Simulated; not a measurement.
# CH₈AlN: search for a transition state

Aim: find the saddle point of a four-centre ligand exchange that is to form Al1–N6, H2–H5 and break Al1–H2, H5–N6, prove it by its vibrations, and relax downhill on both sides to see what it joins.

Computed with an electronic-structure code, Gaussian basis. Level: PBE0-D4, def2-SVP first, then def2-TZVP.

128 further runs of the same task are left out: 128 set aside as unsound or not needed.

## 1. The system as given

The guess: 11 atoms, charge 0, spin multiplicity 1.

Atoms are counted from 1 here; the program's logs count them from 0.

Bond lengths: Al1–H3 1.550 Å, Al1–H4 1.548 Å, Al1–H5 1.972 Å, Al1–N6 2.237 Å, N6–C7 1.454 Å, N6–H8 1.014 Å, C7–H9 1.097 Å, C7–H10 1.093 Å, C7–H11 1.092 Å. Angles: H3–Al1–H4 117.4°, H3–Al1–H5 123.1°, H3–Al1–N6 115.1°, H4–Al1–H5 119.0°, H4–Al1–N6 118.7°, H5–Al1–N6 36.6°, Al1–N6–C7 120.8°, Al1–N6–H8 125.5°, C7–N6–H8 110.7°, N6–C7–H9 111.4°, N6–C7–H10 111.8°, N6–C7–H11 108.3°, H9–C7–H10 108.3°, H9–C7–H11 108.5°, H10–C7–H11 108.5°.

As a file:

```
Al   -0.0241   -1.4165    1.0367
H     1.7555   -0.7547    0.3996
H    -0.7531   -2.4496    0.1405
H    -0.0703   -1.6443    2.5669
H     1.1334    0.0075    0.3153
N    -0.0313    0.6818    0.2616
C    -0.4087    0.9667   -1.1133
H    -0.0896    1.5197    0.8298
H     0.2677    1.6996   -1.5700
H    -1.4296    1.3519   -1.1830
H    -0.3499    0.0379   -1.6842
```

Distances that are to change: Al1–N6 2.24 Å, H2–H5 0.99 Å, Al1–H2 2.00 Å, H5–N6 1.35 Å.

## 2. Relaxing the guess with the reacting distances held

hold/in.yaml

```yaml
crystal:
  periodic: [false, false, false]
  atoms:
    - {symbol: Al, position_ang: [-0.024100, -1.416500, 1.036700]}
    - {symbol: H, position_ang: [1.755500, -0.754700, 0.399600]}
    - {symbol: H, position_ang: [-0.753100, -2.449600, 0.140500]}
    - {symbol: H, position_ang: [-0.070300, -1.644300, 2.566900]}
    - {symbol: H, position_ang: [1.133400, 0.007500, 0.315300]}
    - {symbol: N, position_ang: [-0.031300, 0.681800, 0.261600]}
    - {symbol: C, position_ang: [-0.408700, 0.966700, -1.113300]}
    - {symbol: H, position_ang: [-0.089600, 1.519700, 0.829800]}
    - {symbol: H, position_ang: [0.267700, 1.699600, -1.570000]}
    - {symbol: H, position_ang: [-1.429600, 1.351900, -1.183000]}
    - {symbol: H, position_ang: [-0.349900, 0.037900, -1.684200]}
basis:
  gaussian: {orbitals: def2-SVP}
hamiltonian: {xc: pbe0, dispersion: d4}
relax: {f_tol: 0.08, max_steps: 120, escape_saddle: false, constraints: [{distance: [0, 5]}, {distance: [1, 4]}, {distance: [0, 1]}, {distance: [4, 5]}]}
```

The run is started by

```sh
dft run in.yaml --threads 2 --pin off --events-out ev --progress --plain --max-ram 4352MiB
```

After this run come: Force constants to start from; Saddle search in the small basis; Saddle search in triple zeta; Vibrations at the point found; Relaxing after a step of 0.30 Å one way along the mode; Relaxing after a step of 0.30 Å the other way along the mode.

Before running it: what results should come out? Wanted: imaginary mode; barrier from the start side; barrier from the end side; energy of the step; pairs that change; zero-point energy at the saddle.

**Answer**, as computed:

```
                       quantity                                                        value
                 imaginary mode                                                   1199i cm⁻¹
    barrier from the start side                                                31.4 kcal/mol
      barrier from the end side                                                17.1 kcal/mol
             energy of the step                                               +14.3 kcal/mol
              pairs that change  Al1–N6 tightened, H2–H5 formed, Al1–H2 broken, H5–N6 broken
zero-point energy at the saddle                                                     2.232 eV
```

**Reading.** One imaginary mode, 1199i cm⁻¹, makes this a first-order saddle. It joins the planned start and end. At PBE0-D4/def2-TZVP the electronic barrier is 31.4 kcal/mol, about 53 kT at 298 K, and the step runs 14.3 kcal/mol uphill. The barrier is thin enough for tunnelling; the leading (Wigner) term alone is a factor of 2.4 at 298 K.

Cost: 136 of the runs behind this (inputs of 2 to 11 atoms) took 0.05 to 83 s of wall time each (median 1.7 s), on 2 threads of Intel Xeon 6975P-C. Of these: PBE0-D4/def2-TZVP relaxation (4 runs, 2 to 9 atoms), 0.15 to 9 s each; PBE0-D4/def2-TZVP (2 runs, 11 atoms), 25 to 28 s each; PBE0-D4/def2-SVP (2 runs, 11 atoms), 7.5 to 49 s each; PBE0-D4/def2-TZVP vibrational analysis (7 runs, 2 to 11 atoms), 0.2 to 83 s each. This isn't a like-for-like benchmark. The hosts were shared, so the times are rough. The program was a development build.
